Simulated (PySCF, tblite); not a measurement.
# C₆H₅BrCl radical: geometry, infrared bands and EPR parameters

Aim: predict the infrared bands and EPR parameters of C₆H₅BrCl radical (`C#C[C@@H](Cl)[C@H](Br)[C]=C`).

The runs use tblite 0.8.0 and PySCF 2.14.0, with density-fitted response routines of our own; the level of theory stands in each step. All values are computed, except where a source is named. Atoms are numbered from 0 throughout.

### Step 1. Starting geometry

13 atoms, charge 0, multiplicity 2; geometry from: force field or distance geometry start.

Bonds of the start (Å): C0–C1 1.22, C1–C2 1.47, C2–Cl3 1.78, C2–C4 1.53, C4–Br5 1.95, C4–C6 1.50, C6–C7 1.32, C0–H8 1.07, C2–H9 1.11, C4–H10 1.10, C7–H11 1.10, C7–H12 1.09.

### Step 2. Relaxing the molecule with GFN2-xTB

Job settings and geometry (Å):

```
{"job": {"kind": "relax", "xc": "GFN2-xTB", "basis": "xTB"}, "charge": 0, "multiplicity": 2}
C      2.570200     0.812000    -0.489500
C      1.703300     0.354400     0.235400
C      0.694100    -0.210900     1.141500
Cl     0.007100     1.158400     2.054200
C     -0.406400    -0.815500     0.267700
Br     0.384800    -2.206900    -0.842000
C     -0.863300     0.303500    -0.620300
C     -2.112900     0.466500    -1.004000
H      3.328800     1.217500    -1.120200
H      1.140900    -0.976200     1.807200
H     -1.202800    -1.212300     0.911000
H     -2.923000    -0.218400    -0.714300
H     -2.325300     1.328400    -1.644600
```

On the command line:

```bash
OMP_NUM_THREADS=1 python probes_run.py task.json out
```

The driver reads the jobs from task.json and runs them one after another.

Standard output:

```text
step      E/eV     max force
  0    -648.08510    2.500
  1    -648.16199    4.666
  2    -648.27816    1.778
  3    -648.31250    1.448
  4    -648.33688    0.396
  5    -648.35512    0.474
  6    -648.38519    0.606
  7    -648.40188    0.389
  8    -648.41157    0.215
  9    -648.41761    0.201
 10    -648.42139    0.234
 11    -648.42436    0.200
 12    -648.42757    0.205
 13    -648.43095    0.236
 14    -648.43401    0.184
 15    -648.43632    0.127
 16    -648.43819    0.125
 17    -648.43999    0.151
 18    -648.44154    0.135
 19    -648.44267    0.095
 20    -648.44361    0.093
 21    -648.44463    0.119
 22    -648.44572    0.134
 23    -648.44662    0.109
 24    -648.44720    0.068
 25    -648.44756    0.050
 26    -648.44780    0.052
 27    -648.44800    0.048
 28    -648.44819    0.042
 29    -648.44843    0.051
 30    -648.44868    0.044
 31    -648.44893    0.057
 32    -648.44920    0.063
 33    -648.44954    0.071
 34    -648.45003    0.092
 35    -648.45059    0.080
 36    -648.45113    0.065
 37    -648.45168    0.078
 38    -648.45247    0.104
 39    -648.45373    0.136
 40    -648.45531    0.136
 41    -648.45660    0.109
 42    -648.45789    0.124
 43    -648.45995    0.192
 44    -648.46414    0.375
 45    -648.47046    0.723
 46    -648.47212    0.549
 47    -648.49059    0.843
 48    -648.49412    0.691
 49    -648.52256    0.508
 50    -648.53730    0.950
 51    -648.56137    0.646
 52    -648.62284    0.907
 53    -648.68095    0.955
 54    -648.73346    2.662
 55    -648.83546    1.354
 56    -648.84782    2.795
 57    -648.94581    1.464
 58    -648.93731    1.921
 59    -649.02430    0.814
 60    -649.05084    0.468
 61    -649.08413    0.512
 62    -649.09233    0.781
 63    -649.09874    0.179
 64    -649.10212    0.173
 65    -649.10643    0.134
 66    -649.11006    0.128
 67    -649.11269    0.160
 68    -649.11586    0.159
 69    -649.11884    0.118
 70    -649.12182    0.097
 71    -649.12428    0.095
 72    -649.12604    0.099
 73    -649.12728    0.096
 74    -649.12856    0.087
 75    -649.13007    0.083
 76    -649.13150    0.082
 77    -649.13253    0.076
 78    -649.13320    0.072
 79    -649.13381    0.067
 80    -649.13467    0.062
 81    -649.13590    0.086
 82    -649.13758    0.135
 83    -649.13972    0.168
 84    -649.14215    0.161
 85    -649.14436    0.117
 86    -649.14608    0.086
 87    -649.14738    0.098
 88    -649.14871    0.100
 89    -649.15042    0.103
 90    -649.15225    0.260
 91    -649.15358    0.120
 92    -649.15461    0.131
 93    -649.15542    0.109
 94    -649.15634    0.096
 95    -649.15709    0.069
 96    -649.15765    0.070
 97    -649.15818    0.090
 98    -649.15877    0.088
 99    -649.15934    0.075
100    -649.15971    0.032
101    -649.15996    0.038
102    -649.16025    0.056
103    -649.16070    0.067
104    -649.16108    0.065
105    -649.16127    0.042
106    -649.16136    0.050
107    -649.16146    0.043
108    -649.16173    0.052
109    -649.16199    0.070
110    -649.16226    0.052
111    -649.16243    0.038
112    -649.16258    0.027
113    -649.16273    0.040
114    -649.16286    0.031
115    -649.16300    0.035
116    -649.16320    0.041
117    -649.16354    0.081
118    -649.16405    0.115
119    -649.16454    0.101
120    -649.16487    0.044
121    -649.16503    0.043
122    -649.16517    0.071
123    -649.16539    0.080
124    -649.16569    0.050
125    -649.16583    0.032
126    -649.16590    0.033
127    -649.16596    0.045
128    -649.16603    0.037
129    -649.16612    0.023
130    -649.16622    0.023
131    -649.16632    0.037
132    -649.16643    0.050
133    -649.16654    0.040
134    -649.16661    0.035
135    -649.16665    0.016
136    -649.16667    0.011
137    -649.16668    0.011
138    -649.16668    0.005
```

Step by step: (not every step is listed)

```csv
step,energy from step 0 (eV),largest force (eV/Å)
0,0.0000,2.5000
1,-0.0769,4.6661
2,-0.1931,1.7782
3,-0.2274,1.4478
4,-0.2518,0.3956
5,-0.2700,0.4745
6,-0.3001,0.6061
7,-0.3168,0.3886
8,-0.3265,0.2148
20,-0.3585,0.0930
32,-0.3641,0.0635
44,-0.3790,0.3746
56,-0.7627,2.7950
68,-1.0308,0.1586
80,-1.0496,0.0616
92,-1.0695,0.1311
104,-1.0760,0.0645
116,-1.0781,0.0406
128,-1.0809,0.0369
133,-1.0814,0.0400
134,-1.0815,0.0348
135,-1.0815,0.0156
136,-1.0816,0.0115
137,-1.0816,0.0108
138,-1.0816,0.0050
```

Close pairs (by a distance rule), those that changed most:

```csv
bond,before (Å),after (Å),change (Å)
C4–Br5,1.948,2.919,+0.971
C4–C6,1.500,1.315,-0.185
C2–Cl3,1.783,1.831,+0.048
C2–C4,1.530,1.496,-0.034
C6–C7,1.317,1.286,-0.032
C1–C2,1.469,1.440,-0.029
C0–C1,1.219,1.197,-0.022
C7–H11,1.100,1.079,-0.021
```

The end geometry stands in the next job.

### Step 3. Vibrational analysis with GFN2-xTB

Job settings and geometry (Å):

```
{"job": {"kind": "ir", "xc": "GFN2-xTB", "basis": "xTB"}, "charge": 0, "multiplicity": 2}
C      2.180296     0.915152    -0.718847
C      1.533832     0.409690     0.152514
C      0.747704    -0.162955     1.214963
Cl     0.615813     1.058246     2.573118
C     -0.652352    -0.504979     0.813074
Br    -0.032675    -2.896763    -0.740791
C     -1.254446     0.027688    -0.226991
C     -1.816550     0.520354    -1.272932
H      2.758600     1.331257    -1.488876
H      1.254160    -1.027980     1.650739
H     -1.200927    -1.138303     1.496864
H     -1.774326     0.019799    -2.227454
H     -2.363516     1.449279    -1.243107
```

Standard output:

```text
mode    cm-1     km/mol
  1      24.1      1.06
  2      43.3      1.62
  3      58.1      0.34
  4      82.1      3.27
  5      96.5      2.69
  6     150.7      0.31
  7     215.2      1.77
  8     254.5      4.42
  9     307.3      2.50
 10     393.7      0.25
 11     419.3      0.98
 12     472.2      3.40
 13     609.3      5.33
 14     624.4     20.08
 15     699.4     17.53
 16     718.0      0.50
 17     814.9     25.74
 18     850.2     46.76
 19     886.8      2.63
 20     909.1      5.02
 21    1035.6      2.12
 22    1118.0     10.85
 23    1147.2      2.07
 24    1245.6      3.24
 25    1282.7     17.37
 26    1392.7     14.00
 27    2042.3    334.22
 28    2282.7      0.96
 29    2929.3      1.69
 30    3052.2      0.65
 31    3071.4      4.06
 32    3078.0      0.21
 33    3397.5     12.04
```

The strongest bands and the atoms that carry them (share of the mass-weighted mode):

```csv
cm⁻¹,km/mol,atoms
624,20.1,"H8 46 %, C2 27 %"
699,17.5,"H8 49 %, C4 17 %"
815,25.7,"H10 68 %, C4 14 %"
850,46.8,"H11 37 %, H12 35 %, C7 20 %"
1283,17.4,"H12 24 %, H11 24 %, H10 19 %, C4 18 %"
1393,14.0,"C4 31 %, C7 27 %, H12 17 %, H11 17 %"
2042,334.2,"C6 68 %, C7 19 %, C4 12 %"
3398,12.0,"H8 86 %, C0 13 %"
```

The optimised geometry no longer has the bonds of the starting formula, so what follows describes that rearranged structure.

### Step 4. g tensor and hyperfine couplings: B3LYP/def2-TZVP-core+pcH-1

Same as in step 3 but for these lines:

```diff
@@ -1,2 +1,2 @@
-{"job": {"kind": "ir", "xc": "GFN2-xTB", "basis": "xTB"}, "charge": 0, "multiplicity": 2}
+{"job": {"kind": "epr", "basis": "pcH-1"}, "charge": 0, "multiplicity": 2}
 C      2.180296     0.915152    -0.718847
```

With the program's defaults for keys left out, this is: UKS B3LYP, def2-TZVP-core on Br, pcH-1 on C Cl H, non-relativistic, mean-field spin-orbit, GIAO.

Standard output:

```text
UKS, coarse grid
  cycle   1  E = -3265.79472758  |g| = 1.58e+00
  cycle   2  E = -3265.70934770  |g| = 6.95e-01
  cycle   3  E = -3265.51162074  |g| = 8.23e-01
  cycle   4  E = -3265.88165715  |g| = 2.11e-01
  cycle   5  E = -3265.89831158  |g| = 5.54e-02
  cycle   6  E = -3265.89942910  |g| = 2.88e-02
  cycle   7  E = -3265.89978404  |g| = 1.04e-02
  cycle   8  E = -3265.89984137  |g| = 3.01e-03
  cycle   9  E = -3265.89984274  |g| = 1.76e-03
  cycle  10  E = -3265.89984419  |g| = 6.40e-04
UKS, final grid
  cycle   1  E = -3265.89983344  |g| = 7.43e-04
  cycle   2  E = -3265.89983262  |g| = 1.45e-03
  cycle   3  E = -3265.89983373  |g| = 2.48e-04
  cycle   4  E = -3265.89983376  |g| = 6.30e-05
  cycle   5  E = -3265.89983377  |g| = 4.76e-05
  cycle   6  E = -3265.89983378  |g| = 2.45e-05
E = -3265.89983378 Eh   <S^2> = 0.7536 (exact 0.7500)
g shifts (ppm)      1          2          3
  rmc          -280       -280       -280
  gc            -39         83         81
  oz_so         298     656935     733106
  total         -19     656737     732910
hyperfine (MHz)  atom isotope    a_iso     a_fc   dipolar eigenvalues
    0   13C      -0.11      -0.11     -0.35     -0.10      0.44
    1   13C      -0.11      -0.11     -0.53     -0.20      0.73
    2   13C      -3.70      -3.70     -0.82     -0.21      1.03
    3  35Cl       1.76       1.76     -2.85     -1.94      4.79
    4   13C      16.91      16.91    -11.08     -9.27     20.35
    5  79Br     -25.61     -25.61   -588.60   -587.74   1176.35
    6   13C      11.11      11.11    -16.91    -14.79     31.70
    7   13C     -11.36     -11.36     -3.39      1.12      2.27
    8    1H       0.12       0.12     -0.62     -0.42      1.04
    9    1H       0.78       0.78     -2.47     -1.12      3.59
   10    1H       0.79       0.79     -6.57     -1.67      8.24
   11    1H      33.63      33.63     -2.28     -1.02      3.31
   12    1H      31.25      31.25     -1.79     -1.02      2.82
```

It took 3.5 min on 1 thread of Arm Neoverse V2, shared host; peak memory 1.4 GiB.

Principal g values 2.00230, 2.65906, 2.73523; g(iso) = 2.46553, against 2.00232 for a free electron. They are not to be trusted: the run shows nearly degenerate orbitals, where second-order g theory doesn't apply.

Hyperfine couplings, nucleus by nucleus at this fixed geometry (no averaging over rotations):

```csv
nuclei,isotope,a(iso) (MHz),"a(iso) (G, at g = 2.0023)",largest dipolar term (MHz)
H11,1H,33.6,12.0,3.3
H12,1H,31.3,11.2,2.8
Br5,79Br,-25.6,-9.1,1176.3
C4,13C,16.9,6.0,20.4
C7,13C,-11.4,-4.1,-3.4
C6,13C,11.1,4.0,31.7
C2,13C,-3.7,-1.3,1.0
Cl3,35Cl,1.8,0.6,4.8
H10,1H,0.8,0.3,8.2
H9,1H,0.8,0.3,3.6
H8,1H,0.1,0.0,1.0
C1,13C,-0.1,0.0,0.7
C0,13C,-0.1,0.0,0.4
```

Mulliken spin populations:

C0 0.00; C1 0.00; C2 0.00; Cl3 0.01; C4 0.06; Br5 0.77; C6 0.18; C7 -0.03; H8 0.00; H9 0.00; H10 0.00; H11 0.02; H12 0.01

Orbitals, density, ELF and potential are computed afterwards from the orbital file.

ELF in a plane through or near 6 of the atoms.

Ten even steps from '0' (0.00) to '9' (1.00):
```
0000000000000000000000000000
0000000000000000000000000000
0000000000000000000000000000
0000000000000000000000000000
0000000000001799620000000000
0000000000003999950000000000
0000000012102999720000000000
0000000257646435422343100000
0000000366329416757876420000
0000000136455347457876420000
0000001357784015786116320000
0000124773146103885257410000
0000135788887300455564100000
0000024663466410012211000000
0000002688864200000000000000
0000001699962000000000000000
0000000368630000000000000000
0000000000000000000000000000
0000000000000000000000000000
0000000000000000000000000000
```
The map spans 10.5 Å across and 11.0 Å up, centred on the molecule. Atoms in the plane (x, y in Å): C1 (-1.4, -0.7), C2 (-1.2, 0.7), C4 (0.2, 1.1), C6 (1.2, 0.3), C7 (2.2, -0.5), H10 (0.3, 2.2).

log10 of the density (e/Å³) in the same plane.

Ten even steps from ' ' (-4.0) to '@' (1.3):
```
                                                        
                                                        
                                                        
                        ..::::::....                    
              ....::::::--======----::                  
          ..::----------==******++==--::..              
        ..::--==++++++++**######**++==----::..          
      ..::--==++**##########%%##****++====----::..      
      ..::--==++**##@@%%##%%%%%%######**++====--::..    
      ..::--==++**##%%####**####@@@@####****++==--..    
      ..::--==++**##%%##**++++**####%%%%%%##++==--::..  
      ..----++**####%%##**++++++****##%%####++==--::..  
      ..--==++**########**++====++++********====::..    
      ..----++**########**====----==========--::..      
      ..::--==++**##****++==--::::::::::::::....        
        ..::--==++**++++==--::..      ..                
          ..::--======--::::..                          
            ....::::::....                              
                                                        
                                                        
```
The map spans 10.5 Å across and 11.0 Å up, centred on the molecule. Atoms in the plane (x, y in Å): C1 (-1.4, -0.7), C2 (-1.2, 0.7), C4 (0.2, 1.1), C6 (1.2, 0.3), C7 (2.2, -0.5), H10 (0.3, 2.2).

On the surface of density 0.002 e/bohr³ the electrostatic potential runs from -0.81 V near Br5 to 1.52 V near H8.

The spin density lies nearest to Br5 71 %; C6 14 %; C4 8 %.

### Step 5. Summary of results

```
                                                                  quantity                                            value
                                 strongest single infrared mode (GFN2-xTB)                            2042 cm⁻¹, 334 km/mol
                                              zero-point energy (GFN2-xTB)                                    51.0 kcal/mol
                                                            g(iso) (B3LYP)                                          2.46553
                                                                      ⟨S²⟩                               0.754 (exact 0.75)
                                                            largest a(iso)                              1H on H11, 33.6 MHz
potential on the surface of density 0.002 e/bohr³, 1st and 99th percentile                               -0.81 V and 1.52 V
                                             property runs in this session  1, of which 0 failed and 1 gave unsound results
```

**Reading.** Over 138 steps the energy fell by 1.082 eV; of the close pairs, C4–Br5 changed most, 1.948 to 2.919 Å. The frame itself reshapes: C4···Br5 goes from 1.95 to 2.92 Å. All 33 modes are real, so the xTB geometry is a minimum. The strongest single mode, at 2042 cm⁻¹, moves mainly C6. Unscaled tight-binding wavenumbers are off by several per cent, some by more. Its intensities can rank the bands wrongly. The structure rearranged or came apart on optimisation; the results belong to the end geometry, not to the formula as drawn. Most of the unpaired spin sits on Br5 (0.77 e). The isotropic g lies 463.2 ppt above the free-electron value. These values are not to be trusted: the run shows nearly degenerate orbitals, where second-order g theory doesn't apply. The hyperfine terms hold no scalar relativity, which the heavier nuclei need. Their spin-orbit part is missing too, as the state is near-degenerate. These values are for one conformer; the search (at its own cheap level) found 2 more, at 0.01, 1.33 kcal/mol (those within 0.05 may be mirror or relabelled copies), and measured spectra average over such forms.
